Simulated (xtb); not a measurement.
# Two attempts at C2H10B2O (SMILES BC[O+]([BH3-])C)

Wanted: the energy of C2H10B2O, GFN1-xTB.

The results are computed with xtb 6.7.1.

## 1. The molecule

The species is C2H10B2O (15 atoms), meant as a singlet with charge 0. SMILES: `BC[O+]([BH3-])C`. The coordinates come from a GFN2-xTB relaxation. This is one conformer, not always the lowest.

Bond lengths: B1–C2 1.564 Å, C2–O3 1.434 Å, O3–B4 1.644 Å, O3–C5 1.411 Å, B1–H6 1.167 Å, B1–H7 1.166 Å, C2–H8 1.101 Å, C2–H9 1.098 Å, B4–H10 1.186 Å, B4–H11 1.189 Å, B4–H12 1.194 Å, C5–H13 1.088 Å, C5–H14 1.096 Å, C5–H15 1.093 Å. Some angles: B1–C2–O3 116.9°, C2–O3–B4 111.6°, C2–O3–C5 112.0°, B4–O3–C5 111.6°, B1–C2–H8 113.8°, B1–C2–H9 107.0°, O3–C2–H8 109.1°, O3–C2–H9 104.6°, C2–B1–H6 121.7°, C2–B1–H7 117.7°.

## 2. The input as first written

File .CHRG:

```
0
```

File .UHF:

```
0
```

File struc.xyz:

```xyz
15

B     -1.090420     1.749050     0.881970
C     -0.143520     0.504810     0.878980
O      0.302290     0.031980    -0.399620
B      1.621510    -0.938410    -0.259950
C     -0.733130    -0.600020    -1.121080
H     -1.354150     2.320610    -0.100730
H     -1.498600     2.116120     1.910760
H     -0.526170    -0.346320     1.463860
H      0.776810     0.799420     1.400700
H      1.916770    -1.201580    -1.378220
H      2.424850    -0.256880     0.291310
H      1.279910    -1.885980     0.381820
H     -0.327730    -0.874070    -2.092670
H     -1.075770    -1.507160    -0.610830
H     -1.572650     0.088430    -1.246300
```

Launch:

```
$ xtb struc.xyz --gfn1 --iterations 5 | tee out.txt
```

The log of the run:

```text
* xtb version 6.7.1
   ID    Z sym.   atoms
    1    5 B      1, 4
    2    6 C      2, 5
    3    8 O      3
    4    1 H      6-15

           -------------------------------------------------
          |                Calculation Setup                |
           -------------------------------------------------

          program call               : xtb struc.xyz --gfn1 --iterations 5
          coordinate file            : struc.xyz
          omp threads                :                     1

########################################################################
[WARNING] Please study the warnings concerning your input carefully
-1- prog_main_parseArguments: The use of '--gfn1' is discouraged, please use '--gfn 1' next time
########################################################################

           -------------------------------------------------
          |                 G F N 1 - x T B                 |
           -------------------------------------------------

[... 2 lines left out ...]
        zeta-weighting                 0.000000
[... 33 lines left out ...]
          :  -> SCF convergence          0.1000000E-05 Eh   :
          :  -> wf. convergence          0.2000000E-04 e    :
[... 12 lines left out ...]
   *** convergence criteria cannot be satisfied within 5 iterations ***
[... 1 line left out ...]
         #    Occupation            Energy/Eh            Energy/eV
      -------------------------------------------------------------
         1        2.0000           -0.8358955             -22.7459
       ...           ...                  ...                  ...
         9        2.0000           -0.5282337             -14.3740
        10        2.0000           -0.5128733             -13.9560
        11        2.0000           -0.4977045             -13.5432
[... 8 lines of this table left out ...]
        20                         -0.0944048              -2.5689
       ...                                ...                  ...
        40                          0.4670516              12.7091
      -------------------------------------------------------------
                  HL-Gap            0.0900821 Eh            2.4513 eV
             Fermi-level           -0.3525542 Eh           -9.5935 eV

 SCC (total)                   0 d,  0 h,  0 min,  0.019 sec
 SCC setup                      ...        0 min,  0.000 sec (  0.828%)
 Dispersion                     ...        0 min,  0.000 sec (  0.744%)
 classical contributions        ...        0 min,  0.000 sec (  0.187%)
 integral evaluation            ...        0 min,  0.005 sec ( 26.751%)
 iterations                     ...        0 min,  0.003 sec ( 16.940%)
 molecular gradient             ...        0 min,  0.010 sec ( 52.892%)
 printout                       ...        0 min,  0.000 sec (  1.541%)

########################################################################
[ERROR] Program stopped due to fatal error
-3- Single point calculation terminated
-2- xtb_calculator_singlepoint: Electronic structure method terminated
-1- scf: Self consistent charge iterator did not converge
########################################################################
```

Standard error:

```text
ERROR STOP
Error termination. Backtrace:
abnormal termination of xtb
```

Wall time 0.12 s (1 thread of Intel Xeon at 2.70GHz, shared host).

## 3. Diagnosis

The iterations ended before the threshold was met.

The log says `1- scf: Self consistent charge iterator did not converge`. 

## 4. Try two

File input.inp:

```
$scc
   maxiterations=20
$end
```

File mol.xyz:

```xyz
15
C2H10B2O
B     -1.090420     1.749050     0.881970
C     -0.143520     0.504810     0.878980
O      0.302290     0.031980    -0.399620
B      1.621510    -0.938410    -0.259950
C     -0.733130    -0.600020    -1.121080
H     -1.354150     2.320610    -0.100730
H     -1.498600     2.116120     1.910760
H     -0.526170    -0.346320     1.463860
H      0.776810     0.799420     1.400700
H      1.916770    -1.201580    -1.378220
H      2.424850    -0.256880     0.291310
H      1.279910    -1.885980     0.381820
H     -0.327730    -0.874070    -2.092670
H     -1.075770    -1.507160    -0.610830
H     -1.572650     0.088430    -1.246300
```

Launch:

```
$ xtb mol.xyz --scc --input input.inp -c 0 --gfn 1 > mol.out
```

The log of the run:

```text
* xtb version 6.7.1
[...]
          :  # basis functions                  40          :
[...]
          :  # electrons                        30          :
[...]
          :  Hamiltonian                  GFN1-xTB          :
[...]
          :  net charge                          0          :
          :  unpaired electrons                  0          :
[...]
   *** convergence criteria satisfied after 9 iterations ***
[...]
         ::                     SUMMARY                     ::
         :::::::::::::::::::::::::::::::::::::::::::::::::::::
         :: total energy             -17.027626897896 Eh    ::
         :: gradient norm              0.024600578552 Eh/a0 ::
         :: HOMO-LUMO gap              2.498117411930 eV    ::
         ::.................................................::
         :: SCC energy               -17.198789674990 Eh    ::
         :: -> electrostatic           0.035866722303 Eh    ::
         :: repulsion energy           0.175898068396 Eh    ::
         :: dispersion energy         -0.004735291301 Eh    ::
         :: halogen bond corr.         0.000000000000 Eh    ::
         :: add. restraining           0.000000000000 Eh    ::
         :: total charge              -0.000000000000 e     ::
         :::::::::::::::::::::::::::::::::::::::::::::::::::::
[...]
        15        2.0000           -0.3983643             -10.8400 (HOMO)
        16                         -0.3065602              -8.3419 (LUMO)
[...]
     #   Z sym  total        # sym  WBO       # sym  WBO       # sym  WBO
 ---------------------------------------------------------------------------
     1   5 B    3.109 --     2 C    1.060     7 H    0.973     6 H    0.973
     2   6 C    3.862 --     1 B    1.060     8 H    0.947     9 H    0.926
                             3 O    0.888
     3   8 O    2.375 --     5 C    0.917     2 C    0.888     4 B    0.509
     4   5 B    3.435 --    10 H    0.959    12 H    0.958    11 H    0.955
                             3 O    0.509
     5   6 C    3.890 --    15 H    0.983    13 H    0.980    14 H    0.980
                             3 O    0.917
     6   1 H    0.998 --     1 B    0.973
     7   1 H    0.999 --     1 B    0.973
     8   1 H    1.010 --     2 C    0.947
     9   1 H    1.020 --     2 C    0.926
    10   1 H    0.988 --     4 B    0.959
[...]
          | TOTAL ENERGY              -17.027626897896 Eh   |
          | GRADIENT NORM               0.024600578552 Eh/α |
          | HOMO-LUMO GAP               2.498117411930 eV   |
           -------------------------------------------------
[...]
```

Standard error:

```text
normal termination of xtb
```

Wall time 0.057 s (1 thread of Intel Xeon at 2.70GHz, shared host).

## 5. Summary of results

Level: GFN1-xTB.

| quantity | value |
| --- | --- |
| total energy | -17.02763 Eh |
| dipole moment | 4.92 D |
| HOMO energy | -10.84 eV |
| LUMO energy | -8.34 eV |
| HOMO–LUMO gap | 2.50 eV |
| dispersion energy | -12.43 kJ/mol |

Mulliken charges run from -0.31 on O3 to +0.21 on B1.
